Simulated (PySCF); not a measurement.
# HF/ccECP-cc-pVTZ (core potential) run of CdHOF (SMILES [OH][Cd][F])

Aim: the vertical ionisation energy of CdHOF at HF/ccECP-cc-pVTZ (core potential), from 2 runs. The job is set up through a Python script.

The results are computed with PySCF 2.14.0.

## (1) Starting point

CdHOF: 4 atoms, total charge 0, spin state singlet. As SMILES, `[OH][Cd][F]`. The coordinates come from a PBE0-D4/def2-TZVP relaxation.

Bond lengths: O1–Cd2 1.952 Å, Cd2–F3 1.928 Å, O1–H4 0.960 Å. Angles: O1–Cd2–F3 176.2°, Cd2–O1–H4 112.1°.

## (2) The energy at HF/ccECP-cc-pVTZ (core potential)

The input, start.xyz:

```xyz
4
CdFHO
O     -0.855700     0.706600    -0.796900
Cd     0.572200    -0.196100     0.181200
F      2.065500    -1.026500     1.074500
H     -1.726600     0.455700    -0.479200
```

The input, input.py:

```python
# [OH][Cd][F]
from pyscf import gto

mol = gto.M(
    atom='start.xyz',
    ecp={'O': 'ccecp', 'Cd': 'ccecp', 'F': 'ccecp', 'H': 'ccecp'},
    spin=0,
    max_memory=1860,
    basis='ccecp-cc-pvtz',
    verbose=3,
)

hf = mol.RHF()
hf.conv_tol = 1e-10
hf.kernel()
if not hf.converged:
    hf = hf.newton().run(hf.mo_coeff, hf.mo_occ)

e_final = hf.e_tot
print(f'total energy: {e_final:.8f} hartree')
```

On the command line:

```sh
$ OMP_NUM_THREADS=1 python input.py
```

The log of the run:

```text
converged SCF energy = -207.051320260256
total energy: -207.05132026 hartree
```

It took 1.7 min on 1 thread of Arm Neoverse V1, shared host; peak memory 0.46 GiB.

## (3) The doublet cation at the same level

The input, job.py:

```python
from pyscf import gto, scf

system = gto.Mole()
system.atom = '''
O     -1.617039     1.335280    -1.505923
Cd     1.081301    -0.370575     0.342418
F      3.903229    -1.939804     2.030511
H     -3.262801     0.861148    -0.905557
'''
system.charge = 1
system.spin = 1
system.ecp = 'ccecp'
system.basis = 'ccecp-cc-pvtz'
system.max_memory = 1860
system.unit = 'bohr'
system.verbose = 4
system.build()

myscf = scf.UHF(system)
myscf.conv_tol = 1e-10
myscf.kernel()
if not myscf.converged:
    myscf = myscf.newton().run(myscf.mo_coeff, myscf.mo_occ)

e_tot = myscf.e_tot
print(f'total energy: {e_tot:.8f} hartree')
```

On the command line:

```sh
$ OMP_NUM_THREADS=1 python job.py
```

The log of the run:

```text
PySCF version 2.14.0

[INPUT] num. atoms = 4
[INPUT] num. electrons = 33
[INPUT] charge = 1
[INPUT] spin (= nelec alpha-beta = 2S) = 1
[INPUT] symmetry False subgroup None
[INPUT] Mole.unit = bohr
[INPUT] Symbol           X                Y                Z      unit          X                Y                Z       unit  Magmom
[INPUT]  1 O     -0.855700187969   0.706599746197  -0.796900133000 AA   -1.617039000000   1.335280000000  -1.505923000000 Bohr   0.0
[INPUT]  2 Cd     0.572199847345  -0.196099844937   0.181199802209 AA    1.081301000000  -0.370575000000   0.342418000000 Bohr   0.0
[INPUT]  3 F      2.065499835802  -1.026500070451   1.074500147722 AA    3.903229000000  -1.939804000000   2.030511000000 Bohr   0.0
[INPUT]  4 H     -1.726599932967   0.455699896829  -0.479200127589 AA   -3.262801000000   0.861148000000  -0.905557000000 Bohr   0.0

nuclear repulsion = 85.1113163487166
number of shells = 41
number of NR pGTOs = 582
number of NR cGTOs = 135
basis = ccecp-cc-pvtz
ecp = ccecp

******** <class 'pyscf.scf.uhf.UHF'> ********
method = UHF
initial guess = minao
damping factor = 0
level_shift factor = 0
DIIS = <class 'pyscf.scf.diis.CDIIS'>
diis_start_cycle = 1
diis_space = 8
diis_damp = 0
SCF conv_tol = 1e-10
SCF conv_tol_grad = None
SCF max_cycles = 50
direct_scf = True
direct_scf_tol = 1e-13
number electrons alpha = 17  beta = 16
Set gradient conv threshold to 1e-05
init E= -206.716753833571
[... the frontier-level lines of each cycle are left out ...]

cycle= 1 E= -206.576568711089  delta_E= 0.14  |g|= 0.51  |ddm|= 2.17
cycle= 2 E= -206.659480053612  delta_E= -0.0829  |g|= 0.394  |ddm|= 0.818
cycle= 3 E= -206.706225788723  delta_E= -0.0467  |g|= 0.057  |ddm|= 0.355
cycle= 4 E= -206.708877671797  delta_E= -0.00265  |g|= 0.0195  |ddm|= 0.0905
cycle= 5 E= -206.709180229843  delta_E= -0.000303  |g|= 0.00827  |ddm|= 0.0307
cycle= 6 E= -206.70924817066  delta_E= -6.79e-05  |g|= 0.00339  |ddm|= 0.0169
cycle= 7 E= -206.709263193297  delta_E= -1.5e-05  |g|= 0.00146  |ddm|= 0.00989
cycle= 8 E= -206.709266164207  delta_E= -2.97e-06  |g|= 0.000676  |ddm|= 0.00466
cycle= 9 E= -206.709266790382  delta_E= -6.26e-07  |g|= 0.000222  |ddm|= 0.00232
cycle= 10 E= -206.709266870777  delta_E= -8.04e-08  |g|= 7.13e-05  |ddm|= 0.00086
cycle= 11 E= -206.709266877373  delta_E= -6.6e-09  |g|= 3.23e-05  |ddm|= 0.00019
cycle= 12 E= -206.709266878457  delta_E= -1.08e-09  |g|= 1.82e-05  |ddm|= 6.19e-05
cycle= 13 E= -206.709266878991  delta_E= -5.34e-10  |g|= 1.07e-05  |ddm|= 4.87e-05
cycle= 14 E= -206.709266879181  delta_E= -1.9e-10  |g|= 7.41e-06  |ddm|= 2.54e-05
cycle= 15 E= -206.709266879353  delta_E= -1.72e-10  |g|= 4.18e-06  |ddm|= 3.54e-05
cycle= 16 E= -206.70926687941  delta_E= -5.74e-11  |g|= 2.06e-06  |ddm|= 2.34e-05
Extra cycle  E= -206.709266879414  delta_E= -3.64e-12  |g|= 1.47e-06  |ddm|= 3.59e-06
converged SCF energy = -206.709266879414  <S^2> = 0.75802547  2S+1 = 2.0080094
total energy: -206.70926688 hartree
```

Run time: 1.8 min. Hardware: 1 thread of Arm Neoverse V1, shared host; peak memory 0.44 GiB.

## (4) Results

Level: HF/ccECP-cc-pVTZ (core potential).

| quantity | value |
| --- | --- |
| singlet CdHOF: total energy | -207.05132 Eh |
| singlet CdHOF: dipole moment | 2.13 D |
| singlet CdHOF: HOMO energy | -12.71 eV |
| singlet CdHOF: LUMO energy | 0.82 eV |
| singlet CdHOF: HOMO–LUMO gap | 13.53 eV |
| doublet cation: total energy | -206.70927 Eh |
| doublet cation: HOMO energy (highest over α and β) | -19.70 eV |
| doublet cation: LUMO energy (lowest over α and β) | -7.06 eV |
| doublet cation: ⟨S²⟩ | 0.758 |
| vertical ionisation energy (to the doublet cation) | 9.308 eV |

In words: The vertical ionisation energy comes to 9.31 eV (215 kcal/mol). −ε(HOMO) before ionisation, 12.71 eV, is 3.40 eV above this ionisation energy. Mulliken charges (singlet CdHOF) run from -0.77 on O1 to +1.19 on Cd2. Mulliken charges (doublet cation) run from -0.60 on F3 to +1.39 on Cd2.
